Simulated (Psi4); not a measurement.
# GeSe (Germanium monoselenide) at wB97X/aug-cc-pVTZ

What is the energy change on altering one bond length of GeSe (Germanium monoselenide) at wB97X/aug-cc-pVTZ? 

The calculation is run with Psi4 1.11.

## Step 1: Starting point

GeSe has 2 atoms, charge 0, and is taken as a singlet. SMILES: `[Ge-]#[Se+]`. Geometry: the measured bond length.

Bond lengths: Ge1–Se2 2.135 Å.

## Step 2: A single-point energy at wB97X/aug-cc-pVTZ

Input file calc.in:

```
memory 1600 mb

molecule geom {
  0 1
  Ge
  Se 1 2.134629
  symmetry c1
  no_reorient
  no_com
}

set basis aug-cc-pVTZ
set puream true
set e_convergence 1e-09
set d_convergence 1e-08
set scf_type pk
set dft_radial_points 99
set dft_spherical_points 590

E = energy("wb97x")
print_variables()
```

Started as:

```sh
psi4 -n 1 calc.in calc.out
```

calc.out:

```text
Psi4 1.11 release

   => Loading Basis Set <=

    Name: AUG-CC-PVTZ
    Role: ORBITAL
    Keyword: BASIS

         ---------------------------------------------------------
                                   SCF
                              RKS Reference
                        1 Threads,   1525 MiB Core
         ---------------------------------------------------------

  ==> Geometry <==

    Molecular point group: c1
    Full point group: C_inf_v

    Geometry (in Angstrom), charge = 0, multiplicity = 1:

       Center              X                  Y                   Z               Mass
    ------------   -----------------  -----------------  -----------------  -----------------
         GE           0.000000000000     0.000000000000    -1.108909750342    73.921177761000
         SE           0.000000000000     0.000000000000     1.025719249658    79.916521800000

  Running in c1 symmetry.

  Rotational constants: A = ************  B =      0.09634  C =      0.09634 [cm^-1]
  Rotational constants: A = ************  B =   2888.21630  C =   2888.21630 [MHz]
  Nuclear repulsion =  269.716566770600366

  Charge       = 0
  Multiplicity = 1
  Electrons    = 66
  Nalpha       = 33
  Nbeta        = 33

  ==> Algorithm <==

  SCF Algorithm Type is PK.
  DIIS enabled.
  MOM disabled.
  Fractional occupation disabled.
  Guess Type is SAD.
  Energy threshold   = 1.00e-09
  Density threshold  = 1.00e-08
  Integral threshold = 1.00e-12

  ==> Primary Basis <==

  Basis Set: AUG-CC-PVTZ
    Blend: AUG-CC-PVTZ
    Number of shells: 38
    Number of basis functions: 118
    Number of Cartesian functions: 138
    Spherical Harmonics?: true
    Max angular momentum: 3

  ==> DFT Potential <==

   => LibXC <=

    Version 7.1.2

   => Composite Functional: WB97X <=

    wB97X Hyb-GGA Exchange-Correlation Functional

    Deriv               =              1
    GGA                 =           TRUE
    Meta                =          FALSE

    Exchange Hybrid     =           TRUE
    MP2 Hybrid          =          FALSE

   => Exchange-Correlation Functionals <=

    1.0000   wB97X range-separated functional

   => Exact (HF) Exchange <=

    0.8423            HF,LR [omega = 0.3000]
    0.1577               HF

   => LibXC Density Thresholds  <==

    XC_HYB_GGA_XC_WB97X:  1.00E-14

   => Molecular Quadrature <=

    Radial Scheme          =       TREUTLER
    Pruning Scheme         =           NONE
    Nuclear Scheme         =       TREUTLER

    Blocking Scheme        =         OCTREE
    BS radius alpha        =              1
    Pruning alpha          =              1
    Radial Points          =             99
    Spherical Points       =            590
    Total Points           =         113793
    Total Blocks           =           1002
    Max Points             =            256
    Max Functions          =            118
    Weights Tolerance      =       1.00E-15

  ==> Integral Setup <==

  Using in-core PK algorithm.
   Calculation information:
      Number of atoms:                   2
      Number of AO shells:              38
      Number of primitives:            246
      Number of atomic orbitals:       138
      Number of basis functions:       118

      Integral cutoff                 1.00e-12
      Number of threads:                 1

  Performing in-core PK
  Using 73952193 doubles for integral storage.
  We computed 274831 shell quartets total.
  Whereas there are 274911 unique shell quartets.

  Computing range-separated integrals for PK
  We computed 274831 wK shell quartets total.
  Whereas there are 274911 wK unique shell quartets.

  ==> DiskJK: Disk-Based J/K Matrices <==

    J tasked:                  Yes
    K tasked:                  Yes
    wK tasked:                 Yes
    Omega:               3.000E-01
    Memory [MiB]:             1029
    Schwarz Cutoff:          1E-12

  Cached 25.0% of DFT collocation blocks in 0.088 [GiB].

  Minimum eigenvalue in the overlap matrix is 2.4826640642E-04.
  Reciprocal condition number of the overlap matrix is 4.9781054694E-05.
    Using symmetric orthogonalization.

  ==> Pre-Iterations <==

  SCF Guess: Superposition of Atomic Densities via on-the-fly atomic UHF (no occupation information).

   -------------------------
    Irrep   Nso     Nmo
   -------------------------
     A        118     118
   -------------------------
    Total     118     118
   -------------------------

  ==> Iterations <==

                        Total Energy        Delta E     RMS |[F,P]|

   @RKS iter SAD: -4472.48708065750907   -4.47249e+03   0.00000e+00
   @RKS iter   1: -4477.42840624825476   -4.94133e+00   2.08619e-02 DIIS/ADIIS
   @RKS iter   2: -4477.68785107372696   -2.59445e-01   2.19964e-02 DIIS/ADIIS
   @RKS iter   3: -4478.74047794333092   -1.05263e+00   1.70492e-03 DIIS/ADIIS
   @RKS iter   4: -4478.74613837699962   -5.66043e-03   7.00241e-04 DIIS/ADIIS
   @RKS iter   5: -4478.74807372491159   -1.93535e-03   1.79397e-04 DIIS/ADIIS
   @RKS iter   6: -4478.74839561451699   -3.21890e-04   1.96671e-05 DIIS
   @RKS iter   7: -4478.74840229802248   -6.68351e-06   5.15129e-06 DIIS
   @RKS iter   8: -4478.74840289434542   -5.96323e-07   2.26671e-06 DIIS
   @RKS iter   9: -4478.74840300655251   -1.12207e-07   4.94926e-07 DIIS
   @RKS iter  10: -4478.74840301472705   -8.17454e-09   8.87658e-08 DIIS
   @RKS iter  11: -4478.74840301493259   -2.05546e-10   1.12076e-08 DIIS
   @RKS iter  12: -4478.74840301494260   -1.00044e-11   2.12136e-09 DIIS
  Energy and wave function converged.

  ==> Post-Iterations <==

   Electrons on quadrature grid:
      Ntotal   =   65.9999998430 ; deviation = -1.570e-07

    Orbital Energies [Eh]
    ---------------------

    Doubly Occupied:

       1A   -453.675261     2A   -398.600416     3A    -58.083804
       4A    -52.136020     5A    -52.136020     6A    -52.135664
       7A    -49.851795     8A    -44.374110     9A    -44.374110
      10A    -44.371017    11A     -7.902070    12A     -6.354599
      13A     -5.844913    14A     -5.844913    15A     -5.844572
      16A     -4.530571    17A     -4.530571    18A     -4.521411
      19A     -2.208398    20A     -2.207873    21A     -2.207873
      22A     -2.207651    23A     -2.207651    24A     -1.361797
      25A     -1.361797    26A     -1.354900    27A     -1.354900
      28A     -1.354840    29A     -0.809246    30A     -0.561979
      31A     -0.362332    32A     -0.357115    33A     -0.357115

    Virtual:

      34A     -0.022187    35A     -0.022187    36A      0.044910
      37A      0.052021    38A      0.066197    39A      0.066197
      40A      0.093144    41A      0.111381    42A      0.111381
      43A      0.114444    44A      0.134395    45A      0.134395
      46A      0.172231    47A      0.183772    48A      0.183772
      49A      0.220318    50A      0.248193    51A      0.248193
      52A      0.266829    53A      0.288869    54A      0.288869
      55A      0.328546    56A      0.328546    57A      0.342394
      58A      0.415739    59A      0.415739    60A      0.444340
      61A      0.452927    62A      0.452927    63A      0.464093
      64A      0.464093    65A      0.490486    66A      0.490486
      67A      0.497440    68A      0.524398    69A      0.524398
      70A      0.528650    71A      0.591965    72A      0.591965
      73A      0.643881    74A      0.643881    75A      0.663184
      76A      0.710257    77A      0.710257    78A      0.792684
      79A      0.792684    80A      0.831072    81A      0.855344
      82A      0.855344    83A      0.939414    84A      1.000359
      85A      1.000359    86A      1.166675    87A      1.308470
      88A      1.308471    89A      1.328973    90A      1.328973
      91A      1.351763    92A      1.351763    93A      1.362684
      94A      1.362684    95A      1.365407    96A      1.399813
      97A      1.399813    98A      1.440376    99A      1.669590
     100A      1.669590   101A      1.766848   102A      1.766848
     103A      1.780761   104A      1.794837   105A      1.794837
     106A      1.841831   107A      1.841832   108A      1.848172
     109A      1.848172   110A      2.017280   111A      2.024716
     112A      2.024716   113A      2.074199   114A      2.074199
     115A      2.096051   116A      2.252171   117A      3.633650
     118A      3.869375

    Final Occupation by Irrep:
              A
    DOCC [    33 ]
    NA   [    33 ]
    NB   [    33 ]

  @RKS Final Energy: -4478.74840301494260

   => Energetics <=

    Nuclear Repulsion Energy =            269.7165667706003660
    One-Electron Energy =               -6776.4405424072538153
    Two-Electron Energy =                2159.4674774514492128
    DFT Exchange-Correlation Energy =    -131.4919048297390134
    Empirical Dispersion Energy =           0.0000000000000000
    VV10 Nonlocal Energy =                  0.0000000000000000
    Total Energy =                      -4478.7484030149435057

Computation Completed

Properties will be evaluated at   0.000000,   0.000000,   0.000000 [a0]

Properties computed using the SCF density matrix

 Multipole Moments:

 ------------------------------------------------------------------------------------
     Multipole            Electronic (a.u.)      Nuclear  (a.u.)        Total (a.u.)
 ------------------------------------------------------------------------------------

 L = 1.  Multiply by 2.5417464519 to convert [e a0] to [Debye]
 Dipole X            :          0.0000000            0.0000000            0.0000000
 Dipole Y            :         -0.0000000            0.0000000           -0.0000000
 Dipole Z            :          0.3442494           -1.1539755           -0.8097260
 Magnitude           :                                                    0.8097260

 ------------------------------------------------------------------------------------

	total time  =        226 seconds =       3.77 minutes

  Variable Map:
  ----------------------------------------------------------------------------
  "CURRENT ENERGY"              =>   -4478.748403014943
  "CURRENT REFERENCE ENERGY"    =>   -4478.748403014943
  "DD SOLVATION ENERGY"         =>       0.000000000000
  "DFT FUNCTIONAL TOTAL ENERGY" =>   -4478.748403014944
  "DFT TOTAL ENERGY"            =>   -4478.748403014944
  "DFT VV10 ENERGY"             =>       0.000000000000
  "DFT XC ENERGY"               =>    -131.491904829739
  "GRID ELECTRONS ALPHA"        =>      32.999999921488
  "GRID ELECTRONS BETA"         =>      32.999999921488
  "GRID ELECTRONS TOTAL"        =>      65.999999842976
  "NUCLEAR REPULSION ENERGY"    =>     269.716566770600
  "ONE-ELECTRON ENERGY"         =>   -6776.440542407254
  "PCM POLARIZATION ENERGY"     =>       0.000000000000
  "PE ENERGY"                   =>       0.000000000000
  "SCF ITERATION ENERGY"        =>   -4478.748403014943
  "SCF ITERATIONS"              =>      12.000000000000
  "SCF TOTAL ENERGY"            =>   -4478.748403014943
  "TWO-ELECTRON ENERGY"         =>    2159.467477451449
  "XC GRID RADIAL POINTS"       =>      99.000000000000
  "XC GRID SPHERICAL POINTS"    =>     590.000000000000
  "XC GRID TOTAL POINTS"        =>  113793.000000000000

  Array Variable Map:
  ----------------------------------------------------------------------------
  "CURRENT DIPOLE"              =>       0.000000000021 ... -0.809726039456 1 by 3
  "SCF DIPOLE"                  =>       0.000000000021 ... -0.809726039456 1 by 3
  "SCF TOTAL ENERGIES"          =>   -4472.487080657509 ... -4478.748403014943 1 by 13

    Psi4 run time: 0:03:46.55
```

Wall time 3.8 min (1 thread of AMD EPYC 7R43 (Zen 3), shared host); peak memory 1.6 GiB.

(Continued in part 2 of 2.)
